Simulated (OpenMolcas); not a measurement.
# A workflow on CuN2H8O2 (trans-Cu(NH3)2(OH)2), part 2 of 2

OpenMolcas 26.06. The steps go on from the part before.

## 4. The energy at SC-NEVPT2(9,5)/ANO-RCC-VDZ (DKH2, RICD fitting, pt2 variant SC-NEVPT2) (run 8)

step8.input reads:

```
* CuH8N2O2 NEVPT2
>>> EXPORT MOLCAS_PRINT=2

&GATEWAY
 Coord
 13
 bohr
 Cu    -0.00621720    -0.00980768    -0.01094151
 N      4.27739508    -0.02135391    -0.24095898
 H      4.65972447    -1.54912189    -1.32681451
 H      5.22705805    -0.11839134     1.41459229
 H      4.68587828     1.60290349    -1.16647124
 O      0.00993996     3.38844902    -0.19424495
 H      0.11567014     4.10401271     1.46474562
 N     -4.28427369     0.02764669    -0.20887143
 H     -4.70953765    -1.54131732    -1.21751275
 H     -4.65798592     1.61441193    -1.20953810
 H     -5.22660452     0.03686856     1.45319939
 O     -0.02229877    -3.40539986    -0.20771870
 H     -0.06878603    -4.12886261     1.45053488
 Basis = ANO-RCC-VDZ
 Group = NoSym
 RICD

&SEWARD

&RASSCF
 FileOrb = $CurrDir/step2.RasOrb
 Spin = 2
 Nactel = 9 0 0
 Inactive = 29
 Ras2 = 5
 OrbListing = Nothing

&CASPT2
 SC-NEVPT2
```

Run with:

```console
$ export MOLCAS_MEM=1860
$ pymolcas step8.input > step8.log
```

The log of the run, cut to the lines that bear on the results:

```text
--- Start Module: gateway ---
[...]
--- Stop Module: gateway /rc=_RC_ALL_IS_WELL_ ---
[...]
      Basis functions           79
[...]
--- Start Module: rasscf ---
[...]
      Number of active orbitals                  5
[...]
      Spin quantum number                      0.5
[...]
      Active orbitals                            5
[...]
      Number of CSFs                             5
[...]
      Number of root(s) required                 1
[...]
      Convergence after 53 iterations
[...]
      printout of CI-coefficients larger than  0.05 for root  1
      energy=   -1916.618696
      conf/sym  11111     Coeff  Weight
             1  2222u   1.00000 1.00000
      Natural orbitals and occupation numbers for root  1
      sym 1:   2.000000   2.000000   2.000000   2.000000   1.000000
      ************************************************************************************************************************
      *                                                    Final results                                                     *
[...]
::    RASSCF root number  1 Total energy:  -1916.61869557
[...]
      Total electronic charge=   67.000000
      Total            charge=   -0.000000
[...]
      Dipole Moment (debye):
      Origin of the operator (angstrom)=   -0.0027   -0.0031   -0.0507
                   X=  5.6161E-02               Y=  2.7112E-02               Z=  2.9590E+00           Total=  2.9597E+00
      Quadrupole Moment (debye*angstrom):
[...]
--- Stop Module: rasscf /rc=_RC_ALL_IS_WELL_ ---
[...]
--- Start Module: caspt2 ---
[...]
      E2 (Variational):          -0.8584832735
[...]
      E2 (Variational):          -0.8584698030
      Total energy:           -1917.4771653705
[...]
      Reference weight:           0.81028
[...]
::    SC-NEVPT2 Root  1     Total energy:  -1917.47716537
[...]
--- Stop Module: caspt2 /rc=_RC_ALL_IS_WELL_ ---
[...]
```

Wall time 13 s (1 thread of Arm Neoverse V2, shared host); peak memory 0.16 GiB.

## 5. Overview of the runs

```
run                                                                                                                   level  integral approximation       task   energy (Eh)  dipole moment (D) of the reference  wall time
  1                                                                                                  ROHF/ANO-RCC-MB (DKH2)                    none     energy  -1916.325961                                1.85        9 s
  2                                                         CASSCF(9,5)/ANO-RCC-VDZ (DKH2, RICD fitting, 5 states averaged)                    RICD    excited  -1916.616858                                2.96       18 s
  3                                       CASSCF(9,5)/ANO-RCC-VDZ (DKH2, RICD fitting, multiplet size 2, 5 states averaged)                    RICD  magnetism  -1916.616858                                   –      7.5 s
  4  CASPT2(9,5)/ANO-RCC-VDZ (DKH2, RICD fitting, ipea shift 0.25 Eh, multiplet size 2, pt2 variant XMS, 5 states averaged)                    RICD  magnetism  -1917.519533                                   –       12 s
  5                            SC-NEVPT2(9,5)/ANO-RCC-VDZ (DKH2, RICD fitting, pt2 variant QD-SC-NEVPT2, 5 states averaged)                    RICD    excited  -1917.477279                                2.96      9.6 s
  6                                                MC-PDFT[ftBLYP](9,5)/ANO-RCC-VDZ (DKH2, RICD fitting, 5 states averaged)                    RICD    excited  -1920.040722                                2.96       16 s
  7                                        CASPT2(9,5)/ANO-RCC-VDZ (DKH2, RICD fitting, ipea shift 0.25 Eh, pt2 variant SS)                    RICD     energy  -1917.512937                                2.96       13 s
  8                                                  SC-NEVPT2(9,5)/ANO-RCC-VDZ (DKH2, RICD fitting, pt2 variant SC-NEVPT2)                    RICD     energy  -1917.477165                                2.96       13 s
```

## 6. Outcome

What follows sums up all 2 parts.

```
                                                         quantity           value
                  run 8, SC-NEVPT2(9,5)/ANO-RCC-VDZ: total energy  -1917.47717 Eh
run 8, SC-NEVPT2(9,5)/ANO-RCC-VDZ: dipole moment (CASSCF density)          2.96 D
```

What this shows: In run 1 the basis is minimal, so the values are rough. All runs together took 98 s, the longest 18 s.
